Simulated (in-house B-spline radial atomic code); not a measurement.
# Bi¹³⁺: excited configurations in jj coupling

Wanted: excitation energies of Bi¹³⁺ as differences of total energies (ΔSCF).

Method: Dirac-Hartree-Fock, average of configuration, Fermi nucleus, basis-set limit. Code: in-house B-spline radial atomic code version 1.

## (1) The system

```
element       : bismuth (Z = 83)
charge        : +13
electrons     : 70
configuration : 1s2 2s2 2p6 3s2 3p6 3d10 4s2 4p6 4d10 4f14 5s2 5p6 5d-2
Hamiltonian   : Dirac-Coulomb
nucleus       : Fermi, rms radius 5.521 fm
```

In configurations, a minus sign after the shell means j = l − 1/2 and a plus sign j = l + 1/2; the count of electrons follows.

The run's settings:

```ini
Z = 83
electrons = 70.0
configuration = 1s2 2s2 2p6 3s2 3p6 3d10 4s2 4p6 4d10 4f14 5s2 5p6 5d-2
hamiltonian = dirac
method = hf
spin_polarised = False
nucleus = fermi
rms_radius = 5.5211
mass_number = 209
atomic_mass = 208.980398599
speed_of_light = 137.035999084
```

The reference is known from an earlier run: -21514.981492 hartree in all. Up to eight levels, counted from the top:

```tsv
orbital	occupation	energy (eV)	<r> (bohr)
4d3/2	4	-730.09	0.4139
4d5/2	6	-704.21	0.4248
4f5/2	6	-421.76	0.4305
4f7/2	8	-415.62	0.4356
5s1/2	2	-406.53	0.8064
5p1/2	2	-355.97	0.8441
5p3/2	4	-322.99	0.9065
5d3/2	2	-251.93	1.009
```

## (2) Configuration 1s2 2s2 2p6 3s2 3p6 3d10 4s2 4p6 4d10 4f-5 4f+8 5s2 5p6 5d-1 5d+1 7d+1

The settings differ from step 1 so:

```diff
@@ -2,3 +2,3 @@
 electrons = 70.0
-configuration = 1s2 2s2 2p6 3s2 3p6 3d10 4s2 4p6 4d10 4f14 5s2 5p6 5d-2
+configuration = 1s2 2s2 2p6 3s2 3p6 3d10 4s2 4p6 4d10 4f-5 4f+8 5s2 5p6 5d-1 5d+1 7d+1
 hamiltonian = dirac
```

Results of the run (chosen fields of its result record, rounded):

```text
{
  "status": "converged",
  "iterations": 12,
  "energy [hartree]": {"total": -21502.8921017, "kinetic": 25118.2634683, "nuclear": -53796.1676049, "coulomb": 7551.83002228, "exact_exchange": -376.817987273},
  "breit [hartree]": {"gaunt": 28.91251, "retardation": -3.064858, "frequency_dependence": -0.600213},
  "qed [hartree]": {"self_energy": 22.03312, "uehling": -4.750461, "wichmann_kroll": 0.222278},
  "recoil [hartree]": 0.03363585,
  "total_with_corrections [hartree]": -21460.1060881,
  "orbitals [hartree, bohr; first row names the columns]": [
    ["name", "occ", "eps", "<r>"],
    ["1s1/2", 2.0, -3359.7783, 0.015794],
    ["2s1/2", 2.0, -617.81261, 0.065752],
    ["2p1/2", 2.0, -592.8989, 0.053957],
    ["2p3/2", 4.0, -507.52985, 0.06296],
    ["3s1/2", 2.0, -159.653, 0.17068],
    ["3p1/2", 2.0, -148.44817, 0.16143],
    ["3p3/2", 4.0, -129.10814, 0.17774],
    ["3d3/2", 4.0, -110.94841, 0.1545],
    ["3d5/2", 6.0, -106.93412, 0.15952],
    ["4s1/2", 2.0, -45.792954, 0.3752],
    ["4p1/2", 2.0, -40.844113, 0.37615],
    ["4p3/2", 4.0, -36.006692, 0.4083],
    ["4d3/2", 4.0, -27.905727, 0.41163],
    ["4d5/2", 6.0, -27.080036, 0.42179],
    ["4f5/2", 5.0, -16.664098, 0.42386],
    ["4f7/2", 8.0, -16.482289, 0.42887],
    ["5s1/2", 2.0, -15.711689, 0.79464],
    ["5p1/2", 2.0, -13.740269, 0.82889],
    ["5p3/2", 4.0, -12.594252, 0.88955],
    ["5d3/2", 1.0, -9.8584747, 0.98296],
    ["5d5/2", 1.0, -9.5842491, 1.0029],
    ["7d5/2", 1.0, -3.4413707, 2.9867]
  ],
  "sum_r [bohr^k]": {"-1": 648.2113, "1": 28.11435, "2": 25.42525},
  "energy_minus_base [hartree]": 12.0893899,
  "energy_minus_base_with_corrections [hartree]": 12.0928878
}
```

Run time: 1.7 s. Hardware: 1 thread, shared host.

energy_minus_base is the energy less that of the reference run.

## (3) Configuration 1s2 2s2 2p6 3s2 3p6 3d10 4s2 4p6 4d10 4f14 5s2 5p6 5d-1 5d+1

The run's settings:

```ini
Z = 83
electrons = 70.0
configuration = 1s2 2s2 2p6 3s2 3p6 3d10 4s2 4p6 4d10 4f14 5s2 5p6 5d-1 5d+1
hamiltonian = dirac
method = hf
spin_polarised = False
nucleus = fermi
rms_radius = 5.5211
mass_number = 209
atomic_mass = 208.980398599
speed_of_light = 137.035999084
```

Results of the run:

```text
{
  "status": "converged",
  "iterations": 9,
  "energy [hartree]": {"total": -21514.8087292, "kinetic": 25128.823671, "nuclear": -53899.3651977, "coulomb": 7635.78572398, "exact_exchange": -380.052926477},
  "breit [hartree]": {"gaunt": 28.90804, "retardation": -3.063141, "frequency_dependence": -0.5996835},
  "qed [hartree]": {"self_energy": 22.02877, "uehling": -4.749883, "wichmann_kroll": 0.2222508},
  "recoil [hartree]": 0.03361858,
  "total_with_corrections [hartree]": -21472.0287552,
  "orbitals [hartree, bohr; first row names the columns]": [
    ["name", "occ", "eps", "<r>"],
    ["1s1/2", 2.0, -3358.5144, 0.015794],
    ["2s1/2", 2.0, -616.4877, 0.065749],
    ["2p1/2", 2.0, -591.58833, 0.053954],
    ["2p3/2", 4.0, -506.20656, 0.062956],
    ["3s1/2", 2.0, -158.26779, 0.17069],
    ["3p1/2", 2.0, -147.08606, 0.16146],
    ["3p3/2", 4.0, -127.71757, 0.17775],
    ["3d3/2", 4.0, -109.61049, 0.15458],
    ["3d5/2", 6.0, -105.53722, 0.15952],
    ["4s1/2", 2.0, -44.57317, 0.37629],
    ["4p1/2", 2.0, -39.669354, 0.37743],
    ["4p3/2", 4.0, -34.822065, 0.41005],
    ["4d3/2", 4.0, -26.82669, 0.41404],
    ["4d5/2", 6.0, -25.904933, 0.42466],
    ["4f5/2", 6.0, -15.506185, 0.43021],
    ["4f7/2", 8.0, -15.293075, 0.43575],
    ["5s1/2", 2.0, -14.948615, 0.8062],
    ["5p1/2", 2.0, -13.018028, 0.84293],
    ["5p3/2", 4.0, -11.915323, 0.90643],
    ["5d3/2", 1.0, -9.2559204, 1.0091],
    ["5d5/2", 1.0, -9.0837254, 1.0304]
  ],
  "sum_r [bohr^k]": {"-1": 649.4546, "1": 25.85613, "2": 16.18811},
  "energy_minus_base [hartree]": 0.172762321,
  "energy_minus_base_with_corrections [hartree]": 0.170220604
}
```

It took 1.2 s on 1 thread, shared host.

## (4) 1s2 2s2 2p6 3s2 3p6 3d10 4s2 4p6 4d10 4f14 5s2 5p6 5d+2

The settings differ from step 3 so:

```diff
@@ -2,3 +2,3 @@
 electrons = 70.0
-configuration = 1s2 2s2 2p6 3s2 3p6 3d10 4s2 4p6 4d10 4f14 5s2 5p6 5d-1 5d+1
+configuration = 1s2 2s2 2p6 3s2 3p6 3d10 4s2 4p6 4d10 4f14 5s2 5p6 5d+2
 hamiltonian = dirac
```

Results of the run:

```text
{
  "status": "converged",
  "iterations": 9,
  "energy [hartree]": {"total": -21514.6512287, "kinetic": 25128.3450245, "nuclear": -53897.7537894, "coulomb": 7634.98426032, "exact_exchange": -380.22672412},
  "breit [hartree]": {"gaunt": 28.9053, "retardation": -3.063147, "frequency_dependence": -0.5998058},
  "qed [hartree]": {"self_energy": 22.02924, "uehling": -4.749896, "wichmann_kroll": 0.2222514},
  "recoil [hartree]": 0.03361845,
  "total_with_corrections [hartree]": -21471.8736728,
  "orbitals [hartree, bohr; first row names the columns]": [
    ["name", "occ", "eps", "<r>"],
    ["1s1/2", 2.0, -3358.5342, 0.015794],
    ["2s1/2", 2.0, -616.50539, 0.065748],
    ["2p1/2", 2.0, -591.59856, 0.053954],
    ["2p3/2", 4.0, -506.22926, 0.062956],
    ["3s1/2", 2.0, -158.28269, 0.17069],
    ["3p1/2", 2.0, -147.09887, 0.16145],
    ["3p3/2", 4.0, -127.73374, 0.17776],
    ["3d3/2", 4.0, -109.61613, 0.15459],
    ["3d5/2", 6.0, -105.55823, 0.15951],
    ["4s1/2", 2.0, -44.587608, 0.37628],
    ["4p1/2", 2.0, -39.674239, 0.37749],
    ["4p3/2", 4.0, -34.83984, 0.41002],
    ["4d3/2", 4.0, -26.82285, 0.41414],
    ["4d5/2", 6.0, -25.930474, 0.42457],
    ["4f5/2", 6.0, -15.512762, 0.42987],
    ["4f7/2", 8.0, -15.3119, 0.43592],
    ["5s1/2", 2.0, -14.957438, 0.80605],
    ["5p1/2", 2.0, -12.954122, 0.84178],
    ["5p3/2", 4.0, -11.960764, 0.9064],
    ["5d5/2", 2.0, -9.0965504, 1.0298]
  ],
  "sum_r [bohr^k]": {"-1": 649.4352, "1": 25.87266, "2": 16.22702},
  "energy_minus_base [hartree]": 0.330262896,
  "energy_minus_base_with_corrections [hartree]": 0.325303028
}
```

Run time: 1.1 s. Hardware: 1 thread, shared host.

## (5) All configurations in order

| net move | configuration | energy above the reference (eV) | with Breit, QED, recoil (eV) | largest <r> (bohr) |
| --- | --- | --- | --- | --- |
| 5d3/2 → 5d5/2 | 1s2 2s2 2p6 3s2 3p6 3d10 4s2 4p6 4d10 4f14 5s2 5p6 5d-1 5d+1 | 4.701 | 4.632 | 1.03 |
| 2×5d3/2 → 2×5d5/2 | 1s2 2s2 2p6 3s2 3p6 3d10 4s2 4p6 4d10 4f14 5s2 5p6 5d+2 | 8.987 | 8.852 | 1.03 |
| 4f5/2, 5d3/2 → 5d5/2, 7d5/2 | 1s2 2s2 2p6 3s2 3p6 3d10 4s2 4p6 4d10 4f-5 4f+8 5s2 5p6 5d-1 5d+1 7d+1 | 328.97 | 329.06 | 2.99 |

**Reading.** At the bottom stands 5d3/2 → 5d5/2 (4.701 eV), at the top 4f5/2, 5d3/2 → 5d5/2, 7d5/2 (328.97 eV). 1 of them lies more than 2 % above the ionisation threshold that Koopmans' theorem gives (251.93 eV), where such states can decay by emitting an electron. Two partly filled shells share a symmetry and can mix in the average, which may lower the energy, for: 4f5/2, 5d3/2 → 5d5/2, 7d5/2. These are averages over configurations, without correlation, not spectroscopic levels.
